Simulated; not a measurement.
# LuH3: a trial structure relaxed, part 2 of 2

Aim: relax a trial structure of LuH3 and see where it ends.

DFT PBE, scalar-relativistic, plane waves, PAW. The steps go on from the part before.

### Step 4. Relaxation on the finer mesh

The end of the coarse run is made exact in the group found at a tolerance of 0.06 Å and reduced to its primitive cell.

input.yaml reads:

```yaml
crystal:
  lattice:
    - [4.167333227, 0.0, 0.0]
    - [-2.0836666135, 3.6090164406, 0.0]
    - [0.0, 0.0, 6.1360740453]
  atoms:
    - { symbol: Lu, position: [0.0, 0.0, 0.5] }
    - { symbol: Lu, position: [0.0, 0.0, 0.0] }
    - { symbol: H, position: [0.5, 0.0, 0.9206599086] }
    - { symbol: H, position: [0.0, 0.5, 0.9206599086] }
    - { symbol: H, position: [0.5, 0.5, 0.9206599086] }
    - { symbol: H, position: [0.5, 0.0, 0.0793400914] }
    - { symbol: H, position: [0.0, 0.5, 0.0793400914] }
    - { symbol: H, position: [0.5, 0.5, 0.0793400914] }
basis:
  ecutwfc: 420
kpoints:
  mp_grid: { grid: [12, 12, 6] }
hamiltonian:
  xc: pbe
scf:
  occupations: { method: gaussian, width: 0.1 }
output:
  forces: true
  stress: true
  eigenvalues: true
relax:
  adjacent_minimum: "off"
  f_tol: 0.01
  max_steps: 80
  cell: { stress_tol: 0.05 }
```

Command:

```
dft run input.yaml --threads 1 --pin off --max-ram 2560MiB --backend cpu --events-out ev --progress --plain --runs-dir out
```

Output:

```text
Warning: RAYON_NUM_THREADS=1 ignored (pool sized by the plan → 1); use --threads N
[... 9 set-up lines as earlier in the session ...]
Crystal: 8 atoms, lattice volume = 92.286 Å³
Basis set: ecut = 420 eV, 1779 PW (Γ), exchange–correlation on 60×60×90 points (8 copies of the dense FFT grid, shifted against one another)
Bands: 36, of which v1, the nominal top of the filled ones, is band 28 counted from 1 (27 counted from 0)
[... 1 set-up line as earlier in the session ...]
Space group: P6/mmm (ITA 191), of the structure as read, at distance tolerance 4.5e-5 Å
k-points: 76 of 864
[... 8 set-up lines as earlier in the session ...]
SCF iter   1: F=—  HF=-29557.557231 eV  |F-HF|=—  |Δ(HF+E_count)|=         —  Δρ=1.11e-2  dr2=2.30e-1  ethr=1.77e-3  ⟨swp⟩=6.4  Hψ=12877  notcnv=0
preconditioner: auto → Kerker (q_TF=auto, 2.510 Å⁻¹)  [metal: Δε(μ)=0.025 eV  Ē_g=7.847 eV  σ=0.100 eV  W_gap=0.14  n_scr=22 (ndim 8)  ℏωp=24.4 eV  f_vac=0.000  D(μ)=3.73/eV (n_scr^D=34)]
SCF iter   2: F=—  HF=-29557.511895 eV  |F-HF|=—  |Δ(HF+E_count)|=   4.53e-2  Δρ=6.45e-3  dr2=8.81e-2  ethr=4.11e-4  ⟨swp⟩=2.5  Hψ=5411  notcnv=0  defer=59
SCF iter   3: F=—  HF=-29557.504287 eV  |F-HF|=—  |Δ(HF+E_count)|=   7.61e-3  Δρ=3.76e-3  dr2=1.28e-2  ethr=1.57e-4  ⟨swp⟩=2.8  Hψ=5219  notcnv=0  defer=60
SCF iter   4: F=—  HF=-29557.485948 eV  |F-HF|=—  |Δ(HF+E_count)|=   1.83e-2  Δρ=1.72e-3  dr2=2.75e-3  ethr=2.28e-5  ⟨swp⟩=3.0  Hψ=6302  notcnv=0  defer=153
SCF iter   5: F=—  HF=-29557.486244 eV  |F-HF|=—  |Δ(HF+E_count)|=   2.96e-4  Δρ=6.70e-4  dr2=4.23e-4  ethr=4.90e-6  ⟨swp⟩=2.4  Hψ=4547  notcnv=0  defer=153
SCF iter   6: F=—  HF=-29557.486320 eV  |F-HF|=—  |Δ(HF+E_count)|=   7.64e-5  Δρ=3.87e-4  dr2=1.05e-4  ethr=7.55e-7  ⟨swp⟩=3.1  Hψ=5954  notcnv=0  defer=153
SCF iter   7: F=—  HF=-29557.486186 eV  |F-HF|=—  |Δ(HF+E_count)|=   1.35e-4  Δρ=2.05e-4  dr2=3.30e-5  ethr=1.87e-7  ⟨swp⟩=3.0  Hψ=5766  notcnv=0  defer=153
SCF iter   8: F=—  HF=-29557.486207 eV  |F-HF|=—  |Δ(HF+E_count)|=   2.13e-5  Δρ=5.80e-5  dr2=4.80e-6  ethr=5.89e-8  ⟨swp⟩=2.5  Hψ=4807  notcnv=0  defer=153
SCF iter   9: F=—  HF=-29557.486207 eV  |F-HF|=—  |Δ(HF+E_count)|=   1.26e-7  Δρ=1.67e-5  dr2=3.69e-7  ethr=8.57e-9  ⟨swp⟩=2.0  Hψ=4441  notcnv=0  defer=153
SCF iter  10: F=-29557.486207 eV  HF=-29557.486207 eV  |F-HF|=3.97e-8  |Δ(HF+E_count)|=   5.85e-9  Δρ=5.97e-6  dr2=6.85e-8  ethr=1.79e-10  ⟨swp⟩=13.8  Hψ=17885  notcnv=0
SCF 1 converged in 10 iterations: F = -29557.486207 eV  dr2 = 6.85e-8
relax step   1: F+E_penalty+E_count = -29557.48620672 eV  Δ(F+E_penalty+E_count) = +0.000e0 eV  max|allowed force component| = 5.497e-2 eV/Å  Δτ_max = 0.0000 Å  P = +0.177 GPa  Ω = 92.286 Å³  (10 SCF iters, dr2 threshold 1.00e-7 eV, accepted)
Crystal: 8 atoms, lattice volume = 93.197 Å³
Basis set: ecut = 420 eV, 1803 PW (Γ), exchange–correlation on 60×60×90 points (8 copies of the dense FFT grid, shifted against one another)
[... 2 set-up lines as earlier in the session ...]
iter 1 solved again at ethr=4.99e-6 eV; its pass at ethr=3.10e-3 eV (dr2=2.79e-3 eV) is discarded
SCF iter   1: F=—  HF=-29557.487216 eV  |F-HF|=—  |Δ(HF+E_count)|=         —  Δρ=9.73e-4  dr2=2.45e-3  ethr=4.99e-6  ⟨swp⟩=3.4  Hψ=15819  notcnv=0
preconditioner: auto → Kerker (q_TF=auto, 2.506 Å⁻¹)  [metal: Δε(μ)=0.006 eV  Ē_g=7.775 eV  σ=0.100 eV  W_gap=0.04  n_scr=22 (ndim 8)  ℏωp=24.3 eV  f_vac=0.000  D(μ)=3.41/eV (n_scr^D=22)]
SCF iter   2: F=—  HF=-29557.486919 eV  |F-HF|=—  |Δ(HF+E_count)|=   2.96e-4  Δρ=5.22e-4  dr2=1.11e-3  ethr=4.37e-6  ⟨swp⟩=2.2  Hψ=3573  notcnv=0
SCF iter   3: F=—  HF=-29557.486888 eV  |F-HF|=—  |Δ(HF+E_count)|=   3.15e-5  Δρ=3.72e-4  dr2=2.42e-4  ethr=1.98e-6  ⟨swp⟩=2.1  Hψ=4150  notcnv=0
SCF iter   4: F=—  HF=-29557.486681 eV  |F-HF|=—  |Δ(HF+E_count)|=   2.06e-4  Δρ=1.85e-4  dr2=3.65e-5  ethr=4.32e-7  ⟨swp⟩=3.5  Hψ=6102  notcnv=0
SCF iter   5: F=—  HF=-29557.486683 eV  |F-HF|=—  |Δ(HF+E_count)|=   1.31e-6  Δρ=1.07e-4  dr2=1.05e-5  ethr=6.52e-8  ⟨swp⟩=2.7  Hψ=4979  notcnv=0
SCF iter   6: F=—  HF=-29557.486674 eV  |F-HF|=—  |Δ(HF+E_count)|=   8.44e-6  Δρ=3.96e-5  dr2=3.08e-6  ethr=1.87e-8  ⟨swp⟩=3.1  Hψ=5977  notcnv=0
SCF iter   7: F=—  HF=-29557.486674 eV  |F-HF|=—  |Δ(HF+E_count)|=   3.52e-7  Δρ=2.41e-5  dr2=5.33e-7  ethr=5.50e-9  ⟨swp⟩=2.1  Hψ=4876  notcnv=0
SCF iter   8: F=-29557.486674 eV  HF=-29557.486674 eV  |F-HF|=8.02e-9  |Δ(HF+E_count)|=   3.72e-7  Δρ=6.89e-6  dr2=4.49e-8  ethr=4.82e-10  ⟨swp⟩=8.8  Hψ=16924  notcnv=0
SCF 2 converged in 8 iterations: F = -29557.486674 eV  dr2 = 4.49e-8
relax step   2: F+E_penalty+E_count = -29557.48667426 eV  Δ(F+E_penalty+E_count) = -4.675e-4 eV  max|allowed force component| = 4.224e-2 eV/Å  Δτ_max = 0.0035 Å  P = -0.134 GPa  Ω = 93.197 Å³  energy of the carried Pulay correction = -9.928e-4 eV  (8 SCF iters, dr2 threshold 2.70e-7 eV, accepted)
Crystal: 8 atoms, lattice volume = 93.104 Å³
iter 1 solved again at ethr=2.65e-6 eV; its pass at ethr=3.10e-3 eV (dr2=1.48e-3 eV) is discarded
SCF iter   1: F=—  HF=-29557.487140 eV  |F-HF|=—  |Δ(HF+E_count)|=         —  Δρ=1.12e-3  dr2=1.50e-3  ethr=2.65e-6  ⟨swp⟩=2.0  Hψ=12736  notcnv=0
preconditioner: auto → Kerker (q_TF=auto, 2.507 Å⁻¹)  [metal: Δε(μ)=0.005 eV  Ē_g=7.779 eV  σ=0.100 eV  W_gap=0.03  n_scr=22 (ndim 8)  ℏωp=24.3 eV  f_vac=0.000  D(μ)=3.48/eV (n_scr^D=22)]
SCF iter   2: F=—  HF=-29557.487010 eV  |F-HF|=—  |Δ(HF+E_count)|=   1.30e-4  Δρ=6.88e-4  dr2=6.73e-4  ethr=2.65e-6  ⟨swp⟩=1.2  Hψ=2768  notcnv=0
SCF iter   3: F=—  HF=-29557.486974 eV  |F-HF|=—  |Δ(HF+E_count)|=   3.55e-5  Δρ=2.12e-4  dr2=6.13e-5  ethr=1.20e-6  ⟨swp⟩=2.0  Hψ=4383  notcnv=0
SCF iter   4: F=—  HF=-29557.486895 eV  |F-HF|=—  |Δ(HF+E_count)|=   7.90e-5  Δρ=1.35e-4  dr2=2.58e-5  ethr=1.09e-7  ⟨swp⟩=3.4  Hψ=6053  notcnv=0
SCF iter   5: F=—  HF=-29557.486893 eV  |F-HF|=—  |Δ(HF+E_count)|=   2.01e-6  Δρ=7.69e-5  dr2=6.08e-6  ethr=4.60e-8  ⟨swp⟩=2.2  Hψ=4893  notcnv=0
SCF iter   6: F=—  HF=-29557.486892 eV  |F-HF|=—  |Δ(HF+E_count)|=   1.20e-6  Δρ=4.10e-5  dr2=1.16e-6  ethr=1.09e-8  ⟨swp⟩=3.3  Hψ=6249  notcnv=0
SCF iter   7: F=—  HF=-29557.486891 eV  |F-HF|=—  |Δ(HF+E_count)|=   1.03e-6  Δρ=2.58e-5  dr2=5.38e-7  ethr=2.06e-9  ⟨swp⟩=3.0  Hψ=5822  notcnv=0
SCF iter   8: F=-29557.486891 eV  HF=-29557.486891 eV  |F-HF|=1.07e-8  |Δ(HF+E_count)|=   7.67e-8  Δρ=8.07e-6  dr2=3.86e-8  ethr=1.99e-10  ⟨swp⟩=7.2  Hψ=17935  notcnv=0
SCF 3 converged in 8 iterations: F = -29557.486891 eV  dr2 = 3.86e-8
relax step   3: F+E_penalty+E_count = -29557.48689103 eV  Δ(F+E_penalty+E_count) = -2.168e-4 eV  max|allowed force component| = 3.768e-2 eV/Å  Δτ_max = 0.0062 Å  P = +0.172 GPa  Ω = 93.104 Å³  energy of the carried Pulay correction = -8.924e-4 eV  (8 SCF iters, dr2 threshold 1.12e-7 eV, accepted)
Crystal: 8 atoms, lattice volume = 93.225 Å³
iter 1 solved again at ethr=4.43e-7 eV; its pass at ethr=3.10e-3 eV (dr2=2.48e-4 eV) is discarded
SCF iter   1: F=—  HF=-29557.487173 eV  |F-HF|=—  |Δ(HF+E_count)|=         —  Δρ=5.16e-4  dr2=2.53e-4  ethr=4.43e-7  ⟨swp⟩=2.3  Hψ=13751  notcnv=0
preconditioner: auto → Kerker (q_TF=auto, 2.506 Å⁻¹)  [metal: Δε(μ)=0.004 eV  Ē_g=7.776 eV  σ=0.100 eV  W_gap=0.02  n_scr=22 (ndim 8)  ℏωp=24.3 eV  f_vac=0.000  D(μ)=3.41/eV (n_scr^D=22)]
SCF iter   2: F=—  HF=-29557.487147 eV  |F-HF|=—  |Δ(HF+E_count)|=   2.51e-5  Δρ=3.18e-4  dr2=1.17e-4  ethr=4.43e-7  ⟨swp⟩=1.0  Hψ=2739  notcnv=0
SCF iter   3: F=—  HF=-29557.487142 eV  |F-HF|=—  |Δ(HF+E_count)|=   5.02e-6  Δρ=9.31e-5  dr2=1.09e-5  ethr=2.10e-7  ⟨swp⟩=2.2  Hψ=4269  notcnv=0
SCF iter   4: F=—  HF=-29557.487127 eV  |F-HF|=—  |Δ(HF+E_count)|=   1.54e-5  Δρ=6.44e-5  dr2=4.91e-6  ethr=1.94e-8  ⟨swp⟩=3.0  Hψ=5590  notcnv=0
SCF iter   5: F=—  HF=-29557.487126 eV  |F-HF|=—  |Δ(HF+E_count)|=   4.75e-7  Δρ=3.65e-5  dr2=1.59e-6  ethr=8.77e-9  ⟨swp⟩=2.1  Hψ=4918  notcnv=0
SCF iter   6: F=-29557.487126 eV  HF=-29557.487126 eV  |F-HF|=9.68e-8  |Δ(HF+E_count)|=   1.72e-7  Δρ=1.12e-5  dr2=1.94e-7  ethr=4.57e-10  ⟨swp⟩=6.8  Hψ=16998  notcnv=0
SCF 4 converged in 6 iterations: F = -29557.487126 eV  dr2 = 1.94e-7
relax step   4: F+E_penalty+E_count = -29557.48712621 eV  Δ(F+E_penalty+E_count) = -2.352e-4 eV  max|allowed force component| = 7.150e-4 eV/Å  Δτ_max = 0.0024 Å  P = +0.008 GPa  Ω = 93.225 Å³  energy of the carried Pulay correction = -1.024e-3 eV  (6 SCF iters, dr2 threshold 2.56e-7 eV, accepted)
[... 1 set-up line as earlier in the session ...]
iter 1 solved again at ethr=1.13e-6 eV; its pass at ethr=3.10e-3 eV (dr2=6.30e-4 eV) is discarded
SCF iter   1: F=—  HF=-29557.488061 eV  |F-HF|=—  |Δ(HF+E_count)|=         —  Δρ=1.12e-4  dr2=5.90e-7  ethr=1.13e-6  ⟨swp⟩=3.4  Hψ=20893  notcnv=0
eigensolver tolerance schedule: the retry pair's looser diagonalisation over-reported the residual by 1067.05 of it (diagonalisation noise at 0.63 of the residual, at the tolerance the schedule requests for it); recorded, not acted on — ethr = c·dr2/N_el stays at c = 1.0e-1
preconditioner: auto → Kerker (q_TF=auto, 2.506 Å⁻¹)  [metal: Δε(μ)=0.004 eV  Ē_g=7.774 eV  σ=0.100 eV  W_gap=0.02  n_scr=22 (ndim 8)  ℏωp=24.3 eV  f_vac=0.000  D(μ)=3.42/eV (n_scr^D=22)]
SCF iter   2: F=—  HF=-29557.488143 eV  |F-HF|=—  |Δ(HF+E_count)|=   8.15e-5  Δρ=5.89e-5  dr2=3.26e-7  ethr=1.05e-9  ⟨swp⟩=4.0  Hψ=7694  notcnv=0
SCF iter   3: F=—  HF=-29557.488164 eV  |F-HF|=—  |Δ(HF+E_count)|=   2.14e-5  Δρ=2.79e-5  dr2=7.93e-8  ethr=5.83e-10  ⟨swp⟩=2.1  Hψ=5058  notcnv=0
SCF iter   4: F=—  HF=-29557.488170 eV  |F-HF|=—  |Δ(HF+E_count)|=   6.14e-6  Δρ=5.23e-6  dr2=1.35e-8  ethr=1.42e-10  ⟨swp⟩=2.1  Hψ=4599  notcnv=0
SCF iter   5: F=—  HF=-29557.488170 eV  |F-HF|=—  |Δ(HF+E_count)|=   1.94e-7  Δρ=1.75e-6  dr2=4.42e-9  ethr=2.41e-11  ⟨swp⟩=2.2  Hψ=4810  notcnv=0
SCF iter   6: F=—  HF=-29557.488170 eV  |F-HF|=—  |Δ(HF+E_count)|=   7.03e-9  Δρ=1.07e-6  dr2=1.39e-9  ethr=7.89e-12  ⟨swp⟩=3.2  Hψ=6219  notcnv=0
SCF iter   7: F=—  HF=-29557.488170 eV  |F-HF|=—  |Δ(HF+E_count)|=   1.46e-9  Δρ=7.23e-7  dr2=3.60e-10  ethr=2.49e-12  ⟨swp⟩=3.0  Hψ=5349  notcnv=0
SCF iter   8: F=-29557.488170 eV  HF=-29557.488170 eV  |F-HF|=9.46e-11  |Δ(HF+E_count)|=   2.03e-9  Δρ=2.23e-7  dr2=2.47e-11  ethr=1.00e-12  ⟨swp⟩=6.3  Hψ=16326  notcnv=0
SCF 5 converged in 8 iterations: F = -29557.488170 eV  dr2 = 2.47e-11
relax step   5: F+E_penalty+E_count = -29557.48817020 eV  Δ(F+E_penalty+E_count) = -1.044e-3 eV  max|allowed force component| = 1.185e-3 eV/Å  Δτ_max = 0.0000 Å  P = +0.017 GPa  Ω = 93.225 Å³  stress off target by 4.38e-2 GPa  SCF on the basis re-selected at this cell (its energy is not comparable with the rows above)  (8 SCF iters)
basis re-selected at this cell: Δ(F+E_penalty+E_count) = -1.044e-3 eV, ΔP = +0.009 GPa vs the last step (what re-selecting the basis moved, of the pressure what is left beyond the Pulay correction that the steps carried, after the strain that the cell walked since its last selection, with what the two solves' SCF thresholds leave and, on support functions, any second-order correction that the steps lacked; it is no measure of the basis error at this ecutwfc). This SCF's stress stands 4.38e-2 GPa from its target on what of the cell is left free (relax.cell.stress_tol is 5.00e-2 GPa) and its largest allowed force component is 1.18e-3 eV/Å (relax.f_tol is 1.00e-2 eV/Å): within both
SCF converged after 8 iterations
Free energy (F): -29557.488170 eV
Harris-Foulkes:  -29557.488170 eV  (|F-HF|=9.46e-11)
Internal energy: -29557.471053 eV  (E = F + TS)
E sigma→0 (E₀):  -29557.479611 eV
Entropy (-TS):   -0.017118 eV (-2.140 meV/atom)
Fermi energy:    9.117772 eV
--- Per-component energies (eV) ---
  E_band       = -269.870897
  E_kinetic    = 917.684934
  E_local      = -15687.287350  (includes V_loc(G=0)·N_el)
  E_nonlocal   = 1162.305306
  E_hartree    = 6610.817441
  E_xc         = -489.271070
  E_vxc        = -585.149566  (∫ρ·V_xc dr)
  E_paw        = -14751.512406  (= ΣΔE_a)
  E_vpaw       = 700.948411  (= ΣTr[D̂ρ^β])
  E_aug_tail   = -0.006995  (compensation charges beyond the density's cutoff)
  E_ewald      = -7320.200912
  E_smearing   = -0.017118  (= −TS)
  E_closure    = 0.000000  (closes the sum)
  Σ components = -29557.488170   (vs F -29557.488170, Δ=0.00e0)
--- Forces (eV/Å), atoms counted from 1 ---
  atom   1  Lu     0.00000000     0.00000000     0.00000000
  atom   2  Lu     0.00000000     0.00000000     0.00000000
  atom   3  H      0.00000000     0.00000000     0.00118452
  atom   4  H      0.00000000     0.00000000     0.00118452
  atom   5  H      0.00000000     0.00000000     0.00118452
  atom   6  H      0.00000000     0.00000000    -0.00118452
  atom   7  H      0.00000000     0.00000000    -0.00118452
  atom   8  H      0.00000000    -0.00000000    -0.00118452
  max |Σ_I F_I| component: 3.61e-20 eV/Å
--- Stress (GPa, compression-positive) ---
        0.003682      -0.000000       0.000000
        0.000000       0.003682       0.000000
        0.000000       0.000000       0.043819
  P = ⅓ Tr σ = 0.0171 GPa (0.171 kbar)
--- Band table (eV; the first three rows and the last of 76) ---
  k-point 0: bands = ["-48.2828", "-47.2963", "-18.9584", "-18.9584", "-18.9353", "-18.1715", "-18.1715", "-17.7549", "-2.9541", "1.8689", "1.8689", "2.9503", "2.9708", "2.9916", "2.9916", "3.0280", "3.0280", "3.0336", "3.7858", "3.8103", "3.8474", "3.8474", "3.8496", "3.8960", "3.8960", "5.4490", "6.4677", "8.5882", "10.1133", "10.1133", "10.7793", "10.7793", "13.2093", "13.7917", "13.7917", "14.1293"]
  k-point 1: bands = ["-48.2827", "-47.2965", "-18.9579", "-18.9579", "-18.9081", "-18.1721", "-18.1721", "-17.7877", "-2.9442", "1.8698", "1.8698", "2.9503", "2.9708", "2.9929", "2.9929", "3.0277", "3.0277", "3.0321", "3.7858", "3.8103", "3.8446", "3.8471", "3.8471", "3.8946", "3.8946", "5.0773", "7.0750", "8.7390", "10.2674", "10.2674", "10.6992", "10.6992", "13.2433", "13.4333", "13.4333", "13.9757"]
  k-point 2: bands = ["-48.2825", "-47.2967", "-18.9570", "-18.9570", "-18.8484", "-18.1732", "-18.1732", "-17.8586", "-2.9244", "1.8713", "1.8713", "2.9503", "2.9708", "2.9953", "2.9953", "3.0273", "3.0273", "3.0298", "3.7858", "3.8103", "3.8330", "3.8466", "3.8466", "3.8918", "3.8918", "4.6742", "8.1348", "9.0433", "10.5566", "10.5566", "10.7198", "10.7198", "12.3807", "12.3807", "13.0476", "13.3162"]
  k-point 75: bands = ["-48.2813", "-47.2943", "-18.9867", "-18.9867", "-18.8092", "-18.2810", "-18.2810", "-17.8841", "0.0426", "0.0426", "1.8329", "2.9535", "2.9655", "2.9958", "2.9958", "3.0198", "3.0198", "3.0339", "3.8224", "3.8563", "3.8563", "3.8809", "3.8995", "3.8995", "4.0627", "6.9075", "6.9075", "8.7318", "10.0183", "10.4124", "10.4124", "10.6305", "10.6305", "11.8484", "12.2515", "12.2515"]
--- Relaxed structure (4 steps of the walk, 4 accepted, 1 SCFs on fresh bases) ---
  F+E_penalty+E_count = -29557.48817020 eV   max|allowed force component| = 1.185e-3 eV/Å   (the final SCF, on the basis selected at the relaxed cell)
  cell:  # Å, volume = 93.2251 Å³
    - [4.184296679969326, 0.0, 0.0]
    - [-2.092148339984663, 3.623707221824322, 0.0]
    - [0.0, 0.0, 6.148332759980777]
  atoms:
    - { symbol: Lu, position: [-3.0572770005435053e-37, 1.3592982570632343e-36, 0.5] }
    - { symbol: Lu, position: [5.7080595478899996e-37, -3.778241161805153e-37, 1.7669313709080194e-20] }
    - { symbol: H, position: [0.5, 7.339342026954845e-37, 0.9218523188285597] }
    - { symbol: H, position: [0.0, 0.5, 0.9218523188285597] }
    - { symbol: H, position: [0.5, 0.5, 0.9218523188285597] }
    - { symbol: H, position: [0.5, -4.820514585751405e-37, 0.07814768117144034] }
    - { symbol: H, position: [0.0, 0.5, 0.07814768117144034] }
    - { symbol: H, position: [0.5, 0.5, 0.07814768117144034] }
```

Wall time 1.7 min (1 thread of Arm Neoverse V1, shared host); peak memory 0.48 GiB.

Relaxation path:

| step | energy from step 1 (eV/cell) | largest force component (eV/Å) | pressure (GPa) | volume (Å³) |
| --- | --- | --- | --- | --- |
| 1 | 0.0000 | 0.0550 | 0.18 | 92.29 |
| 2 | -0.0005 | 0.0422 | -0.13 | 93.20 |
| 3 | -0.0007 | 0.0377 | 0.17 | 93.10 |
| 4 | -0.0009 | 0.0007 | 0.01 | 93.23 |
| 5 | -0.0020 | 0.0012 | 0.02 | 93.23 |

Step 1 is the start. Step 5 repeats the geometry before it on a plane-wave basis chosen anew for that cell, so its energy need not be comparable with the rows above.

|  | before | after | change |
| --- | --- | --- | --- |
| a (Å) | 4.167 | 4.184 | +0.4 % |
| b (Å) | 4.167 | 4.184 | +0.4 % |
| c (Å) | 6.136 | 6.148 | +0.2 % |
| volume (Å³/atom) | 11.54 | 11.65 | +1.0 % |
| shortest distance (Å) | 0.974 | 0.961 | -1.3 % |
| space group (0.01 Å) | P6/mmm | P6/mmm | same |

The run keeps the 24 symmetry operations of the start, so it could not have lowered the symmetry.

### Step 5. A run with other settings

input.yaml reads:

```yaml
crystal:
  lattice:
    - [4.18429668, 0.0, 0.0]
    - [-2.09214834, 3.6237072218, 0.0]
    - [0.0, 0.0, 6.14833276]
  atoms:
    - { symbol: Lu, position: [0.0, 0.0, 0.5] }
    - { symbol: Lu, position: [0.0, 0.0, 0.0] }
    - { symbol: H, position: [0.5, 0.0, 0.9218523188] }
    - { symbol: H, position: [0.0, 0.5, 0.9218523188] }
    - { symbol: H, position: [0.5, 0.5, 0.9218523188] }
    - { symbol: H, position: [0.5, 0.0, 0.0781476812] }
    - { symbol: H, position: [0.0, 0.5, 0.0781476812] }
    - { symbol: H, position: [0.5, 0.5, 0.0781476812] }
basis:
  ecutwfc: 420
  ecutrho_ratio: 2
kpoints:
  mp_grid: { grid: [12, 12, 6] }
hamiltonian:
  xc: pbe
scf:
  occupations: { method: gaussian, width: 0.1 }
  max_iter: 50
output:
  forces: true
  eigenvalues: true
  stress: true
```

Command:

```
dft run input.yaml --threads 1 --pin off --max-ram 2560MiB --backend cpu --events-out ev --progress --plain --runs-dir out
```

Output, shortened:

```text
Warning: basis.ecutrho_ratio = 2 (ecutrho = 840 eV) is below the records' recommended 1680 eV
settings of this run that can trade accuracy for cost: basis.ecutrho_ratio < 4. Do not mix this run's numbers with those of runs without the same settings; the input reference describes each key
Warning: RAYON_NUM_THREADS=1 ignored (pool sized by the plan → 1); use --threads N
[...]
[... 4 set-up lines as earlier in the session ...]
[...]
Crystal: 8 atoms, lattice volume = 93.225 Å³
Basis set: ecut = 420 eV, 1803 PW (Γ), exchange–correlation on 48×48×72 points (8 copies of the dense FFT grid, shifted against one another)
Bands: 36, of which v1, the nominal top of the filled ones, is band 28 counted from 1 (27 counted from 0)
[... 1 set-up line as earlier in the session ...]
[...]
Free energy (F): -29557.490237 eV
[...]
E sigma→0 (E₀):  -29557.481679 eV
Entropy (-TS):   -0.017117 eV (-2.140 meV/atom)
Fermi energy:    9.117767 eV
[...]
--- Forces (eV/Å), atoms counted from 1 ---
  atom   1  Lu     0.00000000     0.00000000     0.00000000
  atom   2  Lu    -0.00000000     0.00000000     0.00000000
  atom   3  H      0.00000000     0.00000000     0.00205901
  atom   4  H      0.00000000     0.00000000     0.00205901
  atom   5  H     -0.00000000    -0.00000000     0.00205901
  atom   6  H      0.00000000     0.00000000    -0.00205901
  atom   7  H      0.00000000    -0.00000000    -0.00205901
  atom   8  H     -0.00000000    -0.00000000    -0.00205901
[...]
--- Stress (GPa, compression-positive) ---
        0.019968      -0.000000       0.000000
       -0.000000       0.019968       0.000000
        0.000000       0.000000       0.056588
  P = ⅓ Tr σ = 0.0322 GPa (0.322 kbar)
--- Band table (eV; the first three rows and the last of 76) ---
[...]
settings of this run that can trade accuracy for cost: basis.ecutrho_ratio < 4. Do not mix this run's numbers with those of runs without the same settings; the input reference describes each key
```

It took 29 s on 1 thread of Arm Neoverse V1, shared host; peak memory 0.47 GiB.

### Step 6. Can this result be trusted?

This run ends as converged, with warnings (cutoff below recommended). Its log warns: «basis.ecutrho_ratio = 2 (ecutrho = 840 eV) is below the records' recommended 1680 eV»

The suspect setting: basis.ecutrho_ratio is 2. What could go wrong: density grid too coarse. Here it did no harm, as the sound run's energy shows (within 1 meV an atom).

The way back: delete basis.ecutrho_ratio (the default then holds).

```
    run     ending  energy change  pressure (GPa)  gap (eV)  force (eV/Å)  cycles     time
 step 4  converged              0             0.0      0.00          0.00       -  1.7 min
altered  converged  -0.3 meV/atom             0.0      0.00          0.00      10     29 s
```

Changing the numerical grids leaves the energy as it was (-0.3 meV/atom).

### Step 7. Summary of results

This closing draws on all 2 parts. Changes of volume or cell count from the first structure of part 1.

| quantity | value |
| --- | --- |
| symmetry at the end (tolerance 0.05 Å) | space group P6/mmm (No. 191) |
| conventional cell | a = 4.184 Å, b = 4.184 Å, c = 6.148 Å, α = 90.00°, β = 90.00°, γ = 120.00° |
| volume | 11.65 Å³/atom |
| energy over the elements (uncorrected; H, N, O, F and Cl as molecules) | +0.33 eV/atom |
| gap on the mesh | none (metal) |

In words: The space group P6/mmm (No. 191) is kept, and the volume per atom grows by 6.8 % from the first guess. With a positive formation energy it can't be a ground state. No finished test with a distortion of lower symmetry is shown, so the end may be a saddle point. Spin-orbit coupling is left out for Lu.
